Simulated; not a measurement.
**Cl on a two-dimensional sheet of GaAs of the honeycomb type: a line through an energy map**

Aim: follow the energy of Cl on a two-dimensional sheet of GaAs of the honeycomb type (2 atoms of substrate and one adsorbate in a 1 × 1 cell) along one coordinate, position of Cl3 along the second surface vector, from above Ga1, with the other held at position of Cl3 along the first surface vector, from above Ga1 = 0.000.

Method: DFT PBE+D3(BJ), scalar-relativistic, plane waves, PAW.

6 further runs of the same task are left out: 6 set aside as unsound or not needed.

## Step 1: Starting point

It takes space group P3m1 (No. 156, trigonal). The conventional cell has a = 4.024 Å, b = 4.024 Å, c = 17.688 Å, α = 90.00°, β = 90.00°, γ = 120.00°. Ga (site symmetry 3m) has 3 As at 2.40 Å and 1 Cl at 2.80 Å as nearest neighbours. As (site symmetry 3m) has 3 Ga at 2.40 Å as nearest neighbours. Cl (site symmetry 3m) has 1 Ga at 2.80 Å as nearest neighbours.

Coordinates:

```cif
data_structure
_symmetry_space_group_name_H-M 'P3m1'
_symmetry_Int_Tables_number 156
_cell_length_a 4.0242
_cell_length_b 4.0242
_cell_length_c 17.6876
_cell_angle_alpha 90.000
_cell_angle_beta 90.000
_cell_angle_gamma 120.000
_cell_volume 248.06
loop_
_atom_site_label
_atom_site_type_symbol
_atom_site_symmetry_multiplicity
_atom_site_Wyckoff_symbol
_atom_site_fract_x
_atom_site_fract_y
_atom_site_fract_z
_atom_site_occupancy
Ga1 Ga 1 b 0.33333 0.66667 0.25937 1
As1 As 1 c 0.66667 0.33333 0.22615 1
Cl1 Cl 1 b 0.33333 0.66667 0.41767 1
```

This is the geometry of the first run shown, built on a cell relaxed beforehand with the same method.

## Step 2: What is varied

Atoms count from 1 in the order of the input.

Cl is moved over the surface cell at a fixed height above a rigid substrate; the origin of the map has the adsorbate above Ga1; the height is held at 2.80 Å.

The axes are (1) position of Cl3 along the first surface vector, from above Ga1: 9 values from 0.000 to 0.889, periodic; (2) position of Cl3 along the second surface vector, from above Ga1: 9 values from 0.000 to 0.889, periodic.

Nothing else is relaxed. Points are written as (first, second).

The two vectors of the plane (Å): (4.024, 0.000, 0.000); (-2.012, 3.485, 0.000).

## Step 3: The run at (0/9, 0/9) of the map's two axes

The cell repeats along c, and a dipole correction in the vacuum removes the field between the copies.

Input file input.yaml:

```yaml
crystal:
  lattice:
    - [4.0241507618, 0.0, 0.0]
    - [-2.0120753809, 3.4850167884, 0.0]
    - [0.0, 0.0, 17.6876031795]
  atoms:
    - { symbol: Ga, position: [0.3333333333, 0.6666666667, 0.259368278] }
    - { symbol: As, position: [0.6666666667, 0.3333333333, 0.2261470907] }
    - { symbol: Cl, position: [0.3333333333, 0.6666666667, 0.4176712415], spin: 1.0 }
basis:
  ecutwfc: 420
kpoints:
  mp_grid: { grid: [9, 9, 1] }
hamiltonian:
  xc: pbe
  pseudopotentials: { kind: paw, paw: { folder: soft_1 } }
  dispersion: d3bj
scf:
  occupations: { method: gaussian, width: 0.05 }
output:
  forces: true
  eigenvalues: true
  populations: true
  write_density: true
  write_potential: true
  elf: true
  volumetric_format: npy
magnetization:
  spin_polarized: true
efield:
  axis: 3
  dipole_correction: true
  ramp_width: 0.04
```

Command:

```
dft run input.yaml --threads 1 --pin off --max-ram 3072MiB --backend cpu --events-out ev --progress --plain --runs-dir out
```

Standard output (excerpt; [...] marks lines left out):

```text
Warning: RAYON_NUM_THREADS=1 ignored (pool sized by the plan → 1); use --threads N
[...]
Pseudopotentials: kind: paw
Pseudopotential: Ga, paw, valence charge 13, recommended cutoff 420 eV (normal), <dir>
Pseudopotential: As, paw, valence charge 15, recommended cutoff 420 eV (normal), <dir>
Pseudopotential: Cl, paw, valence charge 7, recommended cutoff 420 eV (normal), <dir>
Functional definition: PBE
[...]
Crystal: 3 atoms, lattice volume = 248.055 Å³
Basis set: ecut = 420 eV, 4895 PW (Γ), exchange–correlation on 54×54×240 points (8 copies of the dense FFT grid, shifted against one another)
Bands: 22, of which v1, the nominal top of the filled ones, is band 18 counted from 1 (17 counted from 0)
Symmetry: 6 space group operations
k-points: 12 of 81 (time reversal used)
[...]
Starting moments: Σ|m| = 1 μB on 1 of 3 sites
[...]
SCF iter   1: F=—  HF=-9719.437252 eV  |F-HF|=—  |Δ(HF+E_count)|=         —  Δρ=1.93e-2 (↑8.52e-3 ↓1.93e-2)  dr2=5.71e0  dr2_m=2.23e-1  M=0.132 μB ∫|m|=0.206 μB  β_m=0.30  ethr=3.10e-3  p=-0.000 e·Å  D=-5.42e-6 V/Å  ΔV_dip=0.00 eV  dr2_dipole=1.72e0  V_vac-E_F(+/−)=6.93/6.93 eV  ⟨swp⟩=7.2 [...]
spin=Collinear: LDOS preconditioning applied to the charge; magnetization (m = ρ↑ − ρ↓) channel mixes plain (no charge-response kernel on spin).
[...]
spin-set hold released at iteration 15 (site moments' squared step at or under half its running peak, from the soft ceiling on): the magnetisation degrees of freedom join the quasi-Newton model from the next iteration; the mixer history was flushed
[...]
SCF iter  25: F=-9718.793673 eV  HF=-9718.793673 eV  |F-HF|=2.14e-9  |Δ(HF+E_count)|=  8.37e-10  Δρ=4.05e-7 (↑1.67e-7 ↓4.05e-7)  dr2=2.22e-9  dr2_m=1.28e-10  M=1.000 μB ∫|m|=1.050 μB  ethr=3.95e-11  p=-0.216 e·Å  D=-1.58e-1 V/Å  ΔV_dip=2.79 eV  dr2_dipole=8.36e-10  [...]
WARN: The output density's exchange-correlation potential varies sharply where the density is thin. Do not read a vacuum level from v_tot or v_xc, or from such a field of the output density. On a cell that repeats whose density bears no net charge and no dipole along the vacuum's axis use [...]
SCF converged after 25 iterations
Magnetization: 1.0000 μB (18.0000 up, 17.0000 down)
Absolute magnetization: 1.0484 μB (∫|ρ↑−ρ↓|, with the PAW one-centre terms)
Spin contamination: 0.0033 ħ² per cell (⟨S²⟩ above its minimum at these occupations)
Per-site moments (μB) at R_I (Å): [(-4.1696082796904493e-5, 0.9885558222263306), (0.20539491862389708, 0.9885558222263306), (0.43712423701205166, 1.155000000217335)]
Free energy (F): -9718.793673 eV
[...]
E sigma→0 (E₀):  -9718.791038 eV
Entropy (-TS):   -0.005270 eV (-1.757 meV/atom)
Fermi energy:    -3.334041 eV
Dipole field:    D = -0.157580 V/Å  (p = -0.216017 e·Å, saw-weighted, corrected)
Work function:   Φ+ = 7.9867 eV   Φ− = 5.1995 eV
Levels:          The Fermi level and band energies are counted from a zero that moves with the ramp; work functions are not
[...]
--- Forces (eV/Å), atoms counted from 1 ---
  atom   1  Ga     0.00000000     0.00000000     1.79414315
  atom   2  As    -0.00000000     0.00000000    -0.23496237
  atom   3  Cl    -0.00000000     0.00000000    -1.55916633
[...]
--- Band table (eV; the first three rows and the last of 24) ---
[... band rows left out ...]
[...]
--- Löwdin populations: 3 sites ---
  site symbol       q [e]    m [muB]
     0     Ga     12.7642    -0.0362
     1     As     15.0001     0.5194
     2     Cl      7.1525     0.5170
  spilling = 0.002380 (of n_electrons = 35.000000)
```

It took 8.6 s on 1 thread of AMD EPYC 9R45 (Zen 5), shared host; peak memory 0.52 GiB.

From the log: work function 7.99 eV (top face), 5.20 eV (bottom face); dipole along +c -0.216 e·Å per cell.

By site:

```tsv
atom	moment in the atom's sphere (μB)	Löwdin electrons
Ga1	0.00	12.76
As2	0.21	15.00
Cl3	0.44	7.15
```

Density in a lattice plane of the grid's cell (edges 4.02 and 17.69 Å, at 0.667 of the third edge), which holds Ga and Cl.

Ten even steps from ' ' (0.00 e/Å³) to '@' (35.70 e/Å³):
```
            
            
            
            
            
            
            
            
            
            
            
            
            
            
    @@      
            
            
            
            
            
```
Columns run along the first of these edges and rows up along the second, over one cell in 6 and 20 even steps from the bottom left corner. Atoms in the plane (fractional): Ga at (0.33, 0.26), Cl at (0.33, 0.42).

ELF in the same plane.

Values, 12 rows by 6 columns:
```
0.00 0.00 0.00 0.00 0.00 0.00
0.00 0.00 0.00 0.00 0.00 0.00
0.00 0.00 0.00 0.00 0.00 0.00
0.00 0.00 0.00 0.00 0.00 0.00
0.00 0.00 0.00 0.00 0.00 0.00
0.12 0.42 0.53 0.42 0.12 0.00
0.67 0.86 0.15 0.86 0.67 0.02
0.07 0.25 0.35 0.25 0.07 0.03
0.60 0.21 0.13 0.21 0.60 0.55
0.39 0.15 0.11 0.15 0.39 0.54
0.03 0.01 0.00 0.01 0.03 0.07
0.00 0.00 0.00 0.00 0.00 0.00
```
Columns run along the first of these edges and rows up along the second, over one cell in 6 and 12 even steps from the bottom left corner. Atoms in the plane (fractional): Ga at (0.33, 0.26), Cl at (0.33, 0.42).

Both are smooth fields of the valence electrons: close to the nuclei they are not physical.

Spin density (up less down) in a lattice plane of the grid's cell (edges 4.02 and 17.69 Å, at 0.667 of the third edge), which holds Ga and Cl.

Ten even steps from '0' (-0.01 e/Å³) to '9' (0.10 e/Å³):
```
000000
000000
000000
000000
000000
000000
000000
000000
000000
000000
168610
196910
001000
100011
002001
000001
100011
000000
000000
000000
```
Columns run along the first of these edges and rows up along the second, over one cell in 6 and 20 even steps from the bottom left corner. Atoms in the plane (fractional): Ga at (0.33, 0.26), Cl at (0.33, 0.42).

Maxima of ELF outside the ion cores: 0.89 in the shell around Cl, 0.8 Å from Cl; 0.83 beside As, off the lines to its neighbours, 1.4 Å from As; 0.78 on the As–Ga line, 1.1 Å from As.

## Step 4: Grid point (0/9, 2/9) of the map's two axes

input.yaml: that of step 3 with these lines changed.

```diff
@@ -8,3 +8,3 @@
     - { symbol: As, position: [0.6666666667, 0.3333333333, 0.2261470907] }
-    - { symbol: Cl, position: [0.3333333333, 0.6666666667, 0.4176712415], spin: 1.0 }
+    - { symbol: Cl, position: [0.3333333333, 0.8888888889, 0.4176712415], spin: 1.0 }
 basis:
@@ -23,6 +23,2 @@
   populations: true
-  write_density: true
-  write_potential: true
-  elf: true
-  volumetric_format: npy
 magnetization:
```

Command:

```
dft run input.yaml --threads 1 --pin off --max-ram 3072MiB --backend cpu --events-out ev --progress --plain --runs-dir out
```

Standard output (excerpt; [...] marks lines left out):

```text
Warning: RAYON_NUM_THREADS=1 ignored (pool sized by the plan → 1); use --threads N
[...]
[... 5 set-up lines as earlier in the session ...]
[...]
Crystal: 3 atoms, lattice volume = 248.055 Å³
Basis set: ecut = 420 eV, 4895 PW (Γ), exchange–correlation on 54×54×240 points (8 copies of the dense FFT grid, shifted against one another)
Bands: 22, of which v1, the nominal top of the filled ones, is band 18 counted from 1 (17 counted from 0)
Symmetry: 1 space group operations
k-points: 41 of 81 (time reversal used)
[...]
Starting moments: Σ|m| = 1 μB on 1 of 3 sites
[...]
Per-site moments (μB) at R_I (Å): [(0.003503130779917927, 0.9885558221319051), (0.18076914016706608, 0.9885558221319051), (0.49906491452874024, 1.212475902356581)]
Free energy (F): -9718.629714 eV
[...]
E sigma→0 (E₀):  -9718.627678 eV
Entropy (-TS):   -0.004072 eV (-1.357 meV/atom)
Fermi energy:    -3.324112 eV
Dipole field:    D = -0.157248 V/Å  (p = -0.215562 e·Å, saw-weighted, corrected)
Work function:   Φ+ = 7.9805 eV   Φ− = 5.1992 eV
Levels:          The Fermi level and band energies are counted from a zero that moves with the ramp; work functions are not
[...]
--- Forces (eV/Å), atoms counted from 1 ---
  atom   1  Ga    -0.17681196     0.23975571     1.47010806
  atom   2  As    -0.01601911     0.01001858    -0.11622917
  atom   3  Cl     0.19283159    -0.24977271    -1.35385142
[...]
--- Band table (eV; the first three rows and the last of 82) ---
[... band rows left out ...]
[...]
--- Löwdin populations: 3 sites ---
  site symbol       q [e]    m [muB]
     0     Ga     12.7536    -0.0268
     1     As     15.0109     0.4523
     2     Cl      7.1541     0.5737
  spilling = 0.002325 (of n_electrons = 35.000000)
```

Run time: 22 s. Hardware: 1 thread of AMD EPYC 9R45 (Zen 5), shared host; peak memory 0.71 GiB.

Read from this run: work function 7.98 eV (top face), 5.20 eV (bottom face); dipole along +c -0.216 e·Å per cell.

## Step 5: Grid point (0/9, 4/9) of the map's two axes

input.yaml: that of step 4 with these lines changed.

```diff
@@ -8,3 +8,3 @@
     - { symbol: As, position: [0.6666666667, 0.3333333333, 0.2261470907] }
-    - { symbol: Cl, position: [0.3333333333, 0.8888888889, 0.4176712415], spin: 1.0 }
+    - { symbol: Cl, position: [0.3333333333, 1.1111111111, 0.4176712415], spin: 1.0 }
 basis:
```

Command:

```
dft run input.yaml --threads 1 --pin off --max-ram 3072MiB --backend cpu --events-out ev --progress --plain --runs-dir out
```

Standard output (excerpt; [...] marks lines left out):

```text
Warning: RAYON_NUM_THREADS=1 ignored (pool sized by the plan → 1); use --threads N
[...]
[... 5 set-up lines as earlier in the session ...]
[...]
Crystal: 3 atoms, lattice volume = 248.055 Å³
Basis set: ecut = 420 eV, 4895 PW (Γ), exchange–correlation on 54×54×240 points (8 copies of the dense FFT grid, shifted against one another)
Bands: 22, of which v1, the nominal top of the filled ones, is band 18 counted from 1 (17 counted from 0)
[... 1 set-up line as earlier in the session ...]
k-points: 41 of 81 (time reversal used)
[...]
Starting moments: Σ|m| = 1 μB on 1 of 3 sites
[...]
Per-site moments (μB) at R_I (Å): [(0.007758844628102951, 0.9885558221319051), (0.14507931635455645, 0.9885558221319051), (0.6066075240839183, 1.3705167834344432)]
Free energy (F): -9718.400348 eV
[...]
E sigma→0 (E₀):  -9718.399168 eV
Entropy (-TS):   -0.002360 eV (-0.787 meV/atom)
Fermi energy:    -3.243238 eV
Dipole field:    D = -0.160975 V/Å  (p = -0.220671 e·Å, saw-weighted, corrected)
Work function:   Φ+ = 7.9461 eV   Φ− = 5.0988 eV
Levels:          The Fermi level and band energies are counted from a zero that moves with the ramp; work functions are not
[...]
--- Forces (eV/Å), atoms counted from 1 ---
  atom   1  Ga    -0.09541620     0.07715269     0.95546957
  atom   2  As    -0.00963586    -0.01053222     0.02378839
  atom   3  Cl     0.10505055    -0.06662399    -0.97924486
[...]
--- Band table (eV; the first three rows and the last of 82) ---
[... band rows left out ...]
[...]
--- Löwdin populations: 3 sites ---
  site symbol       q [e]    m [muB]
     0     Ga     12.7382    -0.0162
     1     As     15.0202     0.3551
     2     Cl      7.1616     0.6590
  spilling = 0.002287 (of n_electrons = 35.000000)
```

Run time: 26 s. Hardware: 1 thread of AMD EPYC 9R45 (Zen 5), shared host; peak memory 0.71 GiB.

This gives work function 7.95 eV (top face), 5.10 eV (bottom face); dipole along +c -0.221 e·Å per cell.

## Step 6: Grid point (0/9, 6/9) of the map's two axes

input.yaml: that of step 5 with these lines changed.

```diff
@@ -8,3 +8,3 @@
     - { symbol: As, position: [0.6666666667, 0.3333333333, 0.2261470907] }
-    - { symbol: Cl, position: [0.3333333333, 1.1111111111, 0.4176712415], spin: 1.0 }
+    - { symbol: Cl, position: [0.3333333333, 1.3333333333, 0.4176712415], spin: 1.0 }
 basis:
```

Command:

```
dft run input.yaml --threads 1 --pin off --max-ram 3072MiB --backend cpu --events-out ev --progress --plain --runs-dir out
```

Standard output (excerpt; [...] marks lines left out):

```text
Warning: RAYON_NUM_THREADS=1 ignored (pool sized by the plan → 1); use --threads N
[...]
[... 5 set-up lines as earlier in the session ...]
[...]
Crystal: 3 atoms, lattice volume = 248.055 Å³
Basis set: ecut = 420 eV, 4895 PW (Γ), exchange–correlation on 54×54×240 points (8 copies of the dense FFT grid, shifted against one another)
Bands: 22, of which v1, the nominal top of the filled ones, is band 18 counted from 1 (17 counted from 0)
[... 1 set-up line as earlier in the session ...]
k-points: 41 of 81 (time reversal used)
[...]
Starting moments: Σ|m| = 1 μB on 1 of 3 sites
[...]
Per-site moments (μB) at R_I (Å): [(0.006117361907261883, 0.9885558221319051), (0.15998012502366488, 0.9885558221319051), (0.5573462977205598, 1.2806985713257457)]
Free energy (F): -9718.491176 eV
[...]
E sigma→0 (E₀):  -9718.489397 eV
Entropy (-TS):   -0.003559 eV (-1.186 meV/atom)
Fermi energy:    -3.284834 eV
Dipole field:    D = -0.159255 V/Å  (p = -0.218312 e·Å, saw-weighted, corrected)
Work function:   Φ+ = 7.9668 eV   Φ− = 5.1499 eV
Levels:          The Fermi level and band energies are counted from a zero that moves with the ramp; work functions are not
[...]
--- Forces (eV/Å), atoms counted from 1 ---
  atom   1  Ga     0.10248507    -0.26180977     1.17059050
  atom   2  As    -0.01091070    -0.00859693    -0.02682121
  atom   3  Cl    -0.09157128     0.27040342    -1.14374913
[...]
--- Band table (eV; the first three rows and the last of 82) ---
[... band rows left out ...]
[...]
--- Löwdin populations: 3 sites ---
  site symbol       q [e]    m [muB]
     0     Ga     12.7446    -0.0204
     1     As     15.0171     0.3958
     2     Cl      7.1579     0.6230
  spilling = 0.002297 (of n_electrons = 35.000000)
```

It took 24 s on 1 thread of AMD EPYC 9R45 (Zen 5), shared host; peak memory 0.71 GiB.

From the log: work function 7.97 eV (top face), 5.15 eV (bottom face); dipole along +c -0.218 e·Å per cell.

## Step 7: The run at (0/9, 8/9) of the map's two axes

input.yaml: that of step 6 with these lines changed.

```diff
@@ -8,3 +8,3 @@
     - { symbol: As, position: [0.6666666667, 0.3333333333, 0.2261470907] }
-    - { symbol: Cl, position: [0.3333333333, 1.3333333333, 0.4176712415], spin: 1.0 }
+    - { symbol: Cl, position: [0.3333333333, 1.5555555556, 0.4176712415], spin: 1.0 }
 basis:
```

Command:

```
dft run input.yaml --threads 1 --pin off --max-ram 3072MiB --backend cpu --events-out ev --progress --plain --runs-dir out
```

Standard output (excerpt; [...] marks lines left out):

```text
Warning: RAYON_NUM_THREADS=1 ignored (pool sized by the plan → 1); use --threads N
[...]
[... 5 set-up lines as earlier in the session ...]
[...]
Crystal: 3 atoms, lattice volume = 248.055 Å³
Basis set: ecut = 420 eV, 4895 PW (Γ), exchange–correlation on 54×54×240 points (8 copies of the dense FFT grid, shifted against one another)
Bands: 22, of which v1, the nominal top of the filled ones, is band 18 counted from 1 (17 counted from 0)
[... 1 set-up line as earlier in the session ...]
k-points: 41 of 81 (time reversal used)
[...]
Starting moments: Σ|m| = 1 μB on 1 of 3 sites
[...]
Per-site moments (μB) at R_I (Å): [(0.0011423003292636582, 0.9885558221319051), (0.1985562892949279, 0.9885558221319051), (0.4537376780584474, 1.16963379047691)]
Free energy (F): -9718.748417 eV
[...]
E sigma→0 (E₀):  -9718.746325 eV
Entropy (-TS):   -0.004185 eV (-1.395 meV/atom)
Fermi energy:    -3.333543 eV
Dipole field:    D = -0.157098 V/Å  (p = -0.215356 e·Å, saw-weighted, corrected)
Work function:   Φ+ = 7.9837 eV   Φ− = 5.2051 eV
Levels:          The Fermi level and band energies are counted from a zero that moves with the ramp; work functions are not
[...]
--- Forces (eV/Å), atoms counted from 1 ---
  atom   1  Ga     0.08332213    -0.16814669     1.70817277
  atom   2  As     0.00194935    -0.01030343    -0.20020864
  atom   3  Cl    -0.08527168     0.17845042    -1.50794350
[...]
--- Band table (eV; the first three rows and the last of 82) ---
[... band rows left out ...]
[...]
--- Löwdin populations: 3 sites ---
  site symbol       q [e]    m [muB]
     0     Ga     12.7610    -0.0330
     1     As     15.0036     0.5004
     2     Cl      7.1527     0.5325
  spilling = 0.002363 (of n_electrons = 35.000000)
```

It took 23 s on 1 thread of AMD EPYC 9R45 (Zen 5), shared host; peak memory 0.7 GiB.

This gives work function 7.98 eV (top face), 5.21 eV (bottom face); dipole along +c -0.215 e·Å per cell.

## Step 8: What came out

```
position of Cl3 along the second surface vector, from above Ga1  step  energy (eV)  slope (eV per unit fraction)  work function of the top face (eV)  dipole moment (e·Å)
                                                          0.000     3        0.000                          0.00                               7.987               −0.216
                                                          0.111     –        0.045                          0.79                               7.984               −0.215
                                                          0.222     4        0.164                          1.26                               7.981               −0.216
                                                          0.333     –        0.302                          1.13                               7.967               −0.218
                                                          0.444     5        0.393                          0.44                               7.946               −0.221
                                                          0.556     –        0.393                         −0.44                               7.946               −0.221
                                                          0.667     6        0.302                         −1.13                               7.967               −0.218
                                                          0.778     –        0.164                         −1.26                               7.981               −0.216
                                                          0.889     7        0.045                         −0.79                               7.984               −0.215
```

Energies count from the lowest point of the line. Rows without a step come from runs not printed here or follow by symmetry. Slopes come from the forces (and the stress, where the cell changes), not from differences of energies.

**Reading.** Along the line the energy is lowest at 0.000. The highest point computed, at 0.444, lies 0.393 eV above the lowest. This is one cut through a surface in two coordinates; it holds the lowest point sampled, which need not be a minimum. The host is rigid and the atom is kept to this plane, so wells and barriers of the map are not those of diffusion.
